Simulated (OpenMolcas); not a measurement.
# Nb³⁺ among point charges: CASSCF and CASPT2 levels and susceptibility, part 2 of 2

How does a field of 6 point charges split the states of Nb³⁺, and what χT follows?

OpenMolcas 26.06; ANO-RCC-VDZP, DKH2, active space 2 electrons in 5 orbitals (4d), orbitals: per spin and parity. Surroundings: 6 point charges of -1 e arranged as a trigonal prism (D3h), 2.07 Å from the ion, with a polar angle of 58.4° against the regular 49.1°.

### 6 CASPT2: IPEA 0.25, imaginary shift 0.1 (closed shells correlated: 4s 4p)

Input file a.inp:

```
>>> COPY JOB001 $Project.JobIph
&CASPT2
Multistate=10 1 2 3 4 5 6 7 8 9 10
NoMult
Frozen=14
IPEA=0.25
Imaginary=0.1
MaxIter=60
WThr=0.0 0.3 0.05
PrWF=0.5
NoMix
>>> COPY JOB002 $Project.JobIph
&CASPT2
Multistate=15 1 2 3 4 5 6 7 8 9 10 11 12 13 14 15
NoMult
Frozen=14
IPEA=0.25
Imaginary=0.1
MaxIter=60
WThr=0.0 0.3 0.05
PrWF=0.5
NoMix
```

On the command line:

```bash
$ OMP_NUM_THREADS=1 MOLCAS_MEM=1689 MOLCAS_PROJECT=a pymolcas a.inp > a.log
```

Output:

```text
Orbital specifications:
      -----------------------

      Symmetry species                           1
                                                 a
      Frozen orbitals                           14
      Inactive orbitals                          4
      Active orbitals                            5
      Secondary orbitals                        20
      Deleted orbitals                           0
      Number of basis functions                 43
Type of calculation                        SS-CASPT2
      Fock operator                              state-specific
      IPEA shift                                 0.25
      Real shift                                 0.00
      Imaginary shift                            0.10
      The input orbitals will be transformed to quasi-canonical
Reference energy:       -3819.8305035312
      E2 (Non-variational):      -0.1695853360
      Shift correction:          -0.0001181010
      E2 (Variational):          -0.1697034370
      Total energy:           -3820.0002069681
      Residual norm:              0.0000000956
      Reference weight:           0.95931
      Contributions to the CASPT2 correlation energy
      Active & Virtual Only:         -0.0035449914
      One Inactive Excited:          -0.0606912858
      Two Inactive Excited:          -0.1053490587
Reference energy:       -3819.8305035290
      E2 (Non-variational):      -0.1702270428
      Shift correction:          -0.0001216659
      E2 (Variational):          -0.1703487087
      Total energy:           -3820.0008522377
      Residual norm:              0.0000001282
      Reference weight:           0.95888
      Contributions to the CASPT2 correlation energy
      Active & Virtual Only:         -0.0036938680
      One Inactive Excited:          -0.0611745392
      Two Inactive Excited:          -0.1053586356
::    CASPT2 Root  1     Total energy:  -3820.00020697
::    CASPT2 Root  2     Total energy:  -3820.00085224
::    CASPT2 Root  3     Total energy:  -3819.98916408
::    CASPT2 Root  4     Total energy:  -3819.98916240
::    CASPT2 Root  5     Total energy:  -3819.97574926
::    CASPT2 Root  6     Total energy:  -3819.97555461
::    CASPT2 Root  7     Total energy:  -3819.97399708
::    CASPT2 Root  8     Total energy:  -3819.94543573
::    CASPT2 Root  9     Total energy:  -3819.94543797
::    CASPT2 Root 10     Total energy:  -3819.93464356
Orbital specifications:
      -----------------------

      Symmetry species                           1
                                                 a
      Frozen orbitals                           14
      Inactive orbitals                          4
      Active orbitals                            5
      Secondary orbitals                        20
      Deleted orbitals                           0
      Number of basis functions                 43
Type of calculation                        SS-CASPT2
      Fock operator                              state-specific
      IPEA shift                                 0.25
      Real shift                                 0.00
      Imaginary shift                            0.10
      The input orbitals will be transformed to quasi-canonical
Reference energy:       -3819.7903357515
      E2 (Non-variational):      -0.1764293615
      Shift correction:          -0.0001855168
      E2 (Variational):          -0.1766148783
      Total energy:           -3819.9669506297
      Residual norm:              0.0000000976
      Reference weight:           0.95520
      Contributions to the CASPT2 correlation energy
      Active & Virtual Only:         -0.0094545618
      One Inactive Excited:          -0.0589041059
      Two Inactive Excited:          -0.1080706938
Reference energy:       -3819.7841718672
      E2 (Non-variational):      -0.1794968271
      Shift correction:          -0.0003169777
      E2 (Variational):          -0.1798138048
      Total energy:           -3819.9639856720
      Residual norm:              0.0000002600
      Reference weight:           0.95096
      Contributions to the CASPT2 correlation energy
      Active & Virtual Only:         -0.0101170014
      One Inactive Excited:          -0.0601662500
      Two Inactive Excited:          -0.1092135757
::    CASPT2 Root  1     Total energy:  -3819.96695063
::    CASPT2 Root  2     Total energy:  -3819.96398567
::    CASPT2 Root  3     Total energy:  -3819.96437223
::    CASPT2 Root  4     Total energy:  -3819.94914257
::    CASPT2 Root  5     Total energy:  -3819.94913821
::    CASPT2 Root  6     Total energy:  -3819.93427819
::    CASPT2 Root  7     Total energy:  -3819.93427809
::    CASPT2 Root  8     Total energy:  -3819.93087795
::    CASPT2 Root  9     Total energy:  -3819.91783210
::    CASPT2 Root 10     Total energy:  -3819.91796492
::    CASPT2 Root 11     Total energy:  -3819.91784380
::    CASPT2 Root 12     Total energy:  -3819.91790803
::    CASPT2 Root 13     Total energy:  -3819.91705332
::    CASPT2 Root 14     Total energy:  -3819.91607472
::    CASPT2 Root 15     Total energy:  -3819.84636110
```

This run took 2.7 s in all on 1 thread, shared host.

SS-CASPT2: lowest energy less the reference's lowest, -0.1700 hartree; reference weights 0.937 to 0.959.

Spin-free states, with their symmetry labels:

```tsv
state	degeneracy	E (cm-1)	free-ion L (%)
3E	2	0	F (100)
3E	2	2495	F (94)
3A1	1	5439	F (100)
3A2	1	5481	F (100)
3A2	1	5823	F (100)
1A1	1	7370	D (59)
1E	2	7978	D (85)
1E	2	11279	D (63)
3E	2	12091	P (94)
3A2	1	14460	P (100)
1E	2	14541	G (63)
1A1	1	15287	G (58)
1E	2	18135	G (85)
1E	2	18140	G (100)
1A1	1	18321	G (100)
1A2	1	18536	G (100)
1A1	1	33836	S (97)
```

With spin-orbit coupling:

```json
{"E (cm-1)": "0", "Degeneracy": "2", "Label": "E", "2S+1": "3", "g": "0.00 0.00 0.02"}
{"E (cm-1)": "540", "Degeneracy": "2", "Label": "E", "2S+1": "3", "g": "0.00 0.00 3.99"}
{"E (cm-1)": "1360", "Degeneracy": "1", "Label": "A2", "2S+1": "3", "g": ""}
{"E (cm-1)": "1360", "Degeneracy": "1", "Label": "A1", "2S+1": "3", "g": ""}
{"E (cm-1)": "2530", "Degeneracy": "1", "Label": "A1", "2S+1": "3", "g": ""}
{"E (cm-1)": "3000", "Degeneracy": "1", "Label": "A2", "2S+1": "3", "g": ""}
{"E (cm-1)": "3270", "Degeneracy": "2", "Label": "E", "2S+1": "3", "g": "0.00 0.00 1.96"}
{"E (cm-1)": "3760", "Degeneracy": "2", "Label": "E", "2S+1": "3", "g": "0.00 0.00 5.86"}
{"E (cm-1)": "5270", "Degeneracy": "2", "Label": "E", "2S+1": "3", "g": "0.00 0.00 2.02"}
{"E (cm-1)": "6310", "Degeneracy": "1", "Label": "A2", "2S+1": "3", "g": ""}
{"E (cm-1)": "6350", "Degeneracy": "1", "Label": "A1", "2S+1": "3", "g": ""}
{"E (cm-1)": "6750", "Degeneracy": "2", "Label": "E", "2S+1": "3", "g": "0.00 0.00 3.89"}
{"E (cm-1)": "6860", "Degeneracy": "1", "Label": "A1", "2S+1": "3", "g": ""}
{"E (cm-1)": "7190", "Degeneracy": "2", "Label": "E", "2S+1": "3", "g": "0.00 0.00 9.91"}
{"E (cm-1)": "8300", "Degeneracy": "1", "Label": "A1", "2S+1": "1", "g": ""}
{"E (cm-1)": "8820", "Degeneracy": "2", "Label": "E", "2S+1": "1", "g": "0.00 0.00 3.90"}
{"E (cm-1)": "11860", "Degeneracy": "2", "Label": "E", "2S+1": "1", "g": "0.00 0.00 2.00"}
{"E (cm-1)": "12490", "Degeneracy": "1", "Label": "A1", "2S+1": "3", "g": ""}
{"E (cm-1)": "12610", "Degeneracy": "1", "Label": "A2", "2S+1": "3", "g": ""}
{"E (cm-1)": "13000", "Degeneracy": "2", "Label": "E", "2S+1": "3", "g": "0.00 0.00 2.03"}
{"E (cm-1)": "13350", "Degeneracy": "2", "Label": "E", "2S+1": "3", "g": "0.00 0.00 5.88"}
{"E (cm-1)": "15000", "Degeneracy": "2", "Label": "E", "2S+1": "3", "g": "0.00 0.00 3.04"}
{"E (cm-1)": "15100", "Degeneracy": "1", "Label": "A1", "2S+1": "3", "g": ""}
{"E (cm-1)": "15920", "Degeneracy": "2", "Label": "E", "2S+1": "1", "g": "0.00 0.00 2.80"}
```

Powder χT (cm³ K/mol): 0.00 at 2 K, 0.00 at 5 K, 0.01 at 10 K, 0.02 at 20 K, 0.04 at 50 K, 0.09 at 100 K, 0.13 at 150 K, 0.18 at 200 K, 0.23 at 250 K, 0.28 at 300 K.

### 7 The methods side by side

A. CASSCF
B. SS-CASPT2, IPEA 0.25, imaginary shift 0.1 (closed shells correlated: 4s 4p)

```tsv
method	ground state	first state of that spin (cm-1)	first gap with spin-orbit (cm-1)	χT at 300 K
A	3E	3E 2843	545.1	0.28
B	3E	3E 2495	536.4	0.28
```

### 8 Summary of results

The summary covers parts 1 to 2.

```
                                            quantity                                                                        value
                                              method  SS-CASPT2, IPEA 0.25, imaginary shift 0.1 (closed shells correlated: 4s 4p)
                              spin-free ground state                                               3E, 2-fold in its orbital part
first state of the same spin within the active space                                                              3E at 2490 cm⁻¹
                                        lowest level                                               2-fold E, g = 0.00, 0.00, 0.02
                                          next level                                                                   536.4 cm⁻¹
                                         χT at 300 K                                                               0.28 cm³ K/mol
                           effective moment at 300 K                                                                      1.49 μB
```

Cost by method:

```tsv
method	time of its own steps	time with the reference
A. CASSCF	6 s	6 s
B. SS-CASPT2, IPEA 0.25, imaginary shift 0.1, +4s 4p	2.7 s	8.7 s
```

Times are of one thread on a shared host.

In words: The spin-free ground state (3E) comes to 100 % from free-ion F terms and keeps the highest spin of the shell. χT at 300 K is 0.28, against 1.00 cm³ K/mol for the spin alone, so spin-orbit coupling lowers it. CASPT2 does not keep the components of a term degenerate, and the means are used. The field of point charges can differ much from that of real complexes. This is an electrostatic model: the charges have no orbitals.
